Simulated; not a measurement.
**BiB: how the settings move a single-point run**

How sensitive is a single-point run of BiB to its settings? A reference run comes first, then five runs with altered input. The cell is built on a prototype (rocksalt) and needn't be the phase found in nature.

Program: an electronic-structure code. Level of theory: reference: DFT, HSE06, plane waves, PAW. These are calculated values, not measurements.

6 further runs of the same task are left out: 1 for a known fault of the program, 5 that didn't finish.

### Step 1. Starting point

It takes space group Fm-3m (No. 225, cubic). The conventional cell has a = 5.254 Å, b = 5.254 Å, c = 5.254 Å, α = 90.00°, β = 90.00°, γ = 90.00°. B (site symmetry m-3m) is surrounded by 6 Bi at 2.63 Å. Around Bi (site symmetry m-3m) lie 6 B at 2.63 Å.

Structure file:

```cif
data_structure
_symmetry_space_group_name_H-M 'Fm-3m'
_symmetry_Int_Tables_number 225
_cell_length_a 5.2537
_cell_length_b 5.2537
_cell_length_c 5.2537
_cell_angle_alpha 90.000
_cell_angle_beta 90.000
_cell_angle_gamma 90.000
_cell_volume 145.01
loop_
_atom_site_label
_atom_site_type_symbol
_atom_site_symmetry_multiplicity
_atom_site_Wyckoff_symbol
_atom_site_fract_x
_atom_site_fract_y
_atom_site_fract_z
_atom_site_occupancy
B1 B 4 a 0.00000 0.00000 0.00000 1
Bi1 Bi 4 b 0.50000 0.00000 0.00000 1
```

### Step 2. Baseline

input.yaml

```yaml
crystal:
  lattice:
    - [0.0, 2.6268329169, 2.6268329169]
    - [2.6268329169, 0.0, 2.6268329169]
    - [2.6268329169, 2.6268329169, 0.0]
  atoms:
    - { symbol: B, position: [0.0, 0.0, 0.0] }
    - { symbol: Bi, position: [0.5, 0.5, 0.5] }
kpoints:
  mp_grid: { grid: [4, 4, 4] }
hamiltonian:
  xc: hse06
scf:
  occupations: { method: fermi_dirac, width: 0.02 }
  n_extra_bands: 4
output:
  forces: true
  stress: true
  eigenvalues: true
```

The run is started by

```
$ dft run input.yaml --threads 4 --pin off --max-ram 3686MiB --backend cpu --events-out ev --progress --plain --runs-dir out
```

What it wrote (excerpt; [...] marks lines left out):

```text
Warning: output.stress: scf.convergence.dr2_threshold = 1e-7 eV (the SCF's general default) is looser than the 2e-10 eV advised for a printed stress (1e-10 eV for each atom of the cell: 2). What an SCF threshold leaves in a stress goes as its square root, and in the free energy as the [...]
Warning: output.stress: scf.exx.energy_threshold = 1e-6 eV is looser than the 2e-8 eV advised for a stress under a hybrid functional (1e-8 eV for each atom of the cell: 2). Every SCF of the exchange loop can meet its threshold on dr2 while the loop round them stops early: no threshold on [...]
Warning: RAYON_NUM_THREADS=4 ignored (pool sized by the plan → 4); use --threads N
scf.n_extra_bands = 4 over 9 filled bands (N_el = 18.0): the run solves 13 bands
[...]
Pseudopotentials: kind: paw
Pseudopotential: B, paw, valence charge 3, recommended cutoff 420 eV (normal), B.paw
Pseudopotential: Bi, paw, valence charge 15, recommended cutoff 420 eV (normal), Bi.paw
Functional definition: HSE06
[...]
Crystal: 2 atoms, lattice volume = 36.252 Å³
Basis set: ecut = 420 eV, 725 PW (Γ), exchange–correlation on 50×50×50 points (8 copies of the dense FFT grid, shifted against one another)
Bands: 13, of which v1, the nominal top of the filled ones, is band 9 counted from 1 (8 counted from 0)
Symmetry: 48 space group operations
Space group: Fm-3m (ITA 225), of the structure as read, at distance tolerance 3.3e-5 Å
k-points: 8 of 64
[...]
SCF iter   1: F=—  HF=-12549.941175 eV  |F-HF|=—  |Δ(HF+E_count)|=         —  Δρ=2.35e-3  dr2=1.83e-3  ethr=1.77e-3  ⟨swp⟩=7.9  Hψ=460  notcnv=0
[...]
Frozen-core exchange: fock
[...]
SCF 2 stopped early in 8 iterations: F = -12553.578112 eV  dr2 = 8.33e-7
hybrid outer 1: dexx = +3.762e-3 eV, tail = 7.66e-6 eV
[...]
Frozen-core exchange: fock
[...]
SCF iter   4: F=-12553.578100 eV  HF=-12553.578100 eV  |F-HF|=7.53e-10  |Δ(HF+E_count)|=   3.01e-7  Δρ=3.89e-6  dr2=1.19e-8  ethr=7.68e-11  ⟨swp⟩=4.8  Hψ=284  notcnv=0
[...]
hybrid outer 2: dexx = +2.126e-7 eV, tail = 2.61e-8 eV, Δε = 1.87e-3 eV (about 1.31e-4 eV left of the loop's levels)
hybrid SCF converged: 2 outer / 12 inner (+7 warm-up), last move |dexx| = 2.13e-7 eV, tail = 2.61e-8 eV
Stability not checked: this state was not tested for a lower state beside it, because the functional holds exact exchange (a hybrid, or Hartree-Fock), whose exchange loop this test does not read (fock_operator; see scf.lower_state_search)
Free energy (F): -12553.578100 eV
Frozen-core exchange: fock
[...]
E sigma→0 (E₀):  -12553.575450 eV
Entropy (-TS):   -0.005301 eV (-2.650 meV/atom)
Fermi energy:    12.292621 eV
[...]
--- Forces (eV/Å), atoms counted from 1 ---
  atom   1  B     -0.00000000     0.00000000    -0.00000000
  atom   2  Bi     0.00000000     0.00000000     0.00000000
[...]
--- Stress (GPa, compression-positive) ---
        0.740503       0.000000      -0.000000
       -0.000000       0.740503       0.000000
        0.000000      -0.000000       0.740503
  P = ⅓ Tr σ = 0.7405 GPa (7.405 kbar)
--- Band table (eV; the first three rows and the last of 8) ---
  k-point 0: bands = ["-12.8770", "-12.8770", "-12.8770", "-12.8604", "-12.8604", "-3.7252", "12.0163", "12.0163", "12.0163", "12.3924", "19.5184", "19.5184", "19.5184"]
[...]
```

Run time: 23 s. Hardware: 4 threads of an x86-64 CPU, shared host; peak memory 0.58 GiB.

### Step 3. Variant: mp_grid.grid [6, 6, 6], xc pbe, accuracy low

input.yaml: that of step 2 with these lines changed.

```diff
@@ -9,5 +9,5 @@
 kpoints:
-  mp_grid: { grid: [4, 4, 4] }
+  mp_grid: { grid: [6, 6, 6] }
 hamiltonian:
-  xc: hse06
+  xc: pbe
 scf:
@@ -19 +19,2 @@
   eigenvalues: true
+accuracy: low
```

The run is started by

```
$ dft run input.yaml --threads 4 --pin off --max-ram 3686MiB --backend cpu --events-out ev --progress --plain --runs-dir out
```

What it wrote (excerpt; [...] marks lines left out):

```text
Warning: RAYON_NUM_THREADS=4 ignored (pool sized by the plan → 4); use --threads N
scf.n_extra_bands = 4 over 9 filled bands (N_el = 18.0): the run solves 13 bands
[...]
Pseudopotentials: kind: paw
Pseudopotential: B, paw, valence charge 3, recommended cutoff 420 eV (normal), B.paw
Pseudopotential: Bi, paw, valence charge 15, recommended cutoff 420 eV (normal), Bi.paw
Functional definition: PBE
[...]
Crystal: 2 atoms, lattice volume = 36.252 Å³
Basis set: ecut = 420 eV, 725 PW (Γ), exchange–correlation on 50×50×50 points (8 copies of the dense FFT grid, shifted against one another)
Bands: 13, of which v1, the nominal top of the filled ones, is band 9 counted from 1 (8 counted from 0)
Symmetry: 48 space group operations
Space group: Fm-3m (ITA 225), of the structure as read, at distance tolerance 3.3e-5 Å
k-points: 16 of 216
[...]
SCF iter   1: F=—  HF=-12550.042520 eV  |F-HF|=—  |Δ(HF+E_count)|=         —  Δρ=1.11e-3  dr2=5.26e-4  ethr=1.77e-3  ⟨swp⟩=5.9  Hψ=1071  notcnv=0
[...]
SCF iter   6: F=-12550.042129 eV  HF=-12550.042129 eV  |F-HF|=1.20e-9  |Δ(HF+E_count)|=   9.97e-9  Δρ=1.88e-6  dr2=5.37e-10  ethr=5.56e-10  ⟨swp⟩=5.9  Hψ=906  notcnv=0
[...]
SCF converged after 6 iterations
Free energy (F): -12550.042129 eV
[...]
E sigma→0 (E₀):  -12550.041099 eV
Entropy (-TS):   -0.002059 eV (-1.029 meV/atom)
Fermi energy:    12.190691 eV
[...]
--- Forces (eV/Å), atoms counted from 1 ---
  atom   1  B     -0.00000000     0.00000000     0.00000000
  atom   2  Bi     0.00000000    -0.00000000    -0.00000000
[...]
--- Stress (GPa, compression-positive) ---
        1.319381       0.000000      -0.000000
       -0.000000       1.319381       0.000000
        0.000000       0.000000       1.319381
  P = ⅓ Tr σ = 1.3194 GPa (13.194 kbar)
--- Band table (eV; the first three rows and the last of 16) ---
  k-point 0: bands = ["-10.6622", "-10.6622", "-10.6622", "-10.6309", "-10.6309", "-2.0102", "12.0891", "12.0891", "12.0891", "12.2993", "18.8020", "18.8020", "18.8020"]
[...]
```

Run time: 2.5 s. Hardware: 4 threads of an x86-64 CPU, shared host; peak memory 0.31 GiB.

After a change of functional the difference of the totals has no physical meaning; the pressure goes from 0.7 to 1.3 GPa. The k-point mesh and accuracy level changed too. Cost: 6 SCF cycles against 19, 2.5 s against 23 s.

### Step 4. Changed: exchange pbe, correlation pbe, coeff 0.15, omega 0.3

input.yaml: that of step 2 with these lines changed.

```diff
@@ -11,3 +11,3 @@
 hamiltonian:
-  xc: hse06
+  xc: { exchange: pbe, correlation: pbe, exx: { coeff: 0.15, omega: 0.3 } }
 scf:
```

The run is started by

```
$ dft run input.yaml --threads 4 --pin off --max-ram 3686MiB --backend cpu --events-out ev --progress --plain --runs-dir out
```

What it wrote (excerpt; [...] marks lines left out):

```text
Warning: output.stress: scf.convergence.dr2_threshold = 1e-7 eV (the SCF's general default) is looser than the 2e-10 eV advised for a printed stress (1e-10 eV for each atom of the cell: 2). What an SCF threshold leaves in a stress goes as its square root, and in the free energy as the [...]
Warning: output.stress: scf.exx.energy_threshold = 1e-6 eV is looser than the 2e-8 eV advised for a stress under a hybrid functional (1e-8 eV for each atom of the cell: 2). Every SCF of the exchange loop can meet its threshold on dr2 while the loop round them stops early: no threshold on [...]
Warning: RAYON_NUM_THREADS=4 ignored (pool sized by the plan → 4); use --threads N
scf.n_extra_bands = 4 over 9 filled bands (N_el = 18.0): the run solves 13 bands
[...]
Pseudopotentials: kind: paw
Pseudopotential: B, paw, valence charge 3, recommended cutoff 420 eV (normal), B.paw
Pseudopotential: Bi, paw, valence charge 15, recommended cutoff 420 eV (normal), Bi.paw
Functional definition: unnamed
[...]
Crystal: 2 atoms, lattice volume = 36.252 Å³
Basis set: ecut = 420 eV, 725 PW (Γ), exchange–correlation on 50×50×50 points (8 copies of the dense FFT grid, shifted against one another)
[...]
SCF iter   2: F=-12552.124064 eV  HF=-12552.124064 eV  |F-HF|=2.96e-10  |Δ(HF+E_count)|=   2.51e-8  Δρ=3.12e-6  dr2=2.04e-9  ethr=5.63e-11  ⟨swp⟩=4.8  Hψ=310  notcnv=0
[...]
hybrid outer 2: dexx = +7.848e-9 eV, tail = 4.65e-9 eV, Δε = 4.46e-4 eV (about 4.36e-5 eV left of the loop's levels)
hybrid SCF converged: 2 outer / 8 inner (+6 warm-up), last move |dexx| = 7.85e-9 eV, tail = 4.65e-9 eV
Stability not checked: this state was not tested for a lower state beside it, because the functional holds exact exchange (a hybrid, or Hartree-Fock), whose exchange loop this test does not read (fock_operator; see scf.lower_state_search)
Free energy (F): -12552.124064 eV
Frozen-core exchange: fock
[...]
E sigma→0 (E₀):  -12552.121245 eV
Entropy (-TS):   -0.005638 eV (-2.819 meV/atom)
Fermi energy:    12.313432 eV
[...]
--- Forces (eV/Å), atoms counted from 1 ---
  atom   1  B     -0.00000000     0.00000000    -0.00000000
  atom   2  Bi     0.00000000    -0.00000000    -0.00000000
[...]
--- Stress (GPa, compression-positive) ---
        2.400973      -0.000000      -0.000000
       -0.000000       2.400973      -0.000000
       -0.000000       0.000000       2.400973
  P = ⅓ Tr σ = 2.4010 GPa (24.010 kbar)
--- Band table (eV; the first three rows and the last of 8) ---
  k-point 0: bands = ["-11.8778", "-11.8778", "-11.8778", "-11.8558", "-11.8558", "-2.9105", "12.0758", "12.0758", "12.0758", "12.3247", "19.1541", "19.1541", "19.1541"]
[...]
```

It took 24 s on 4 threads of an x86-64 CPU, shared host; peak memory 0.58 GiB.

A change of functional puts the total energy on another scale; the pressure goes from 0.7 to 2.4 GPa. At this fixed cell a higher pressure means that this functional prefers a larger volume than the reference.

(Continued in part 2 of 2.)
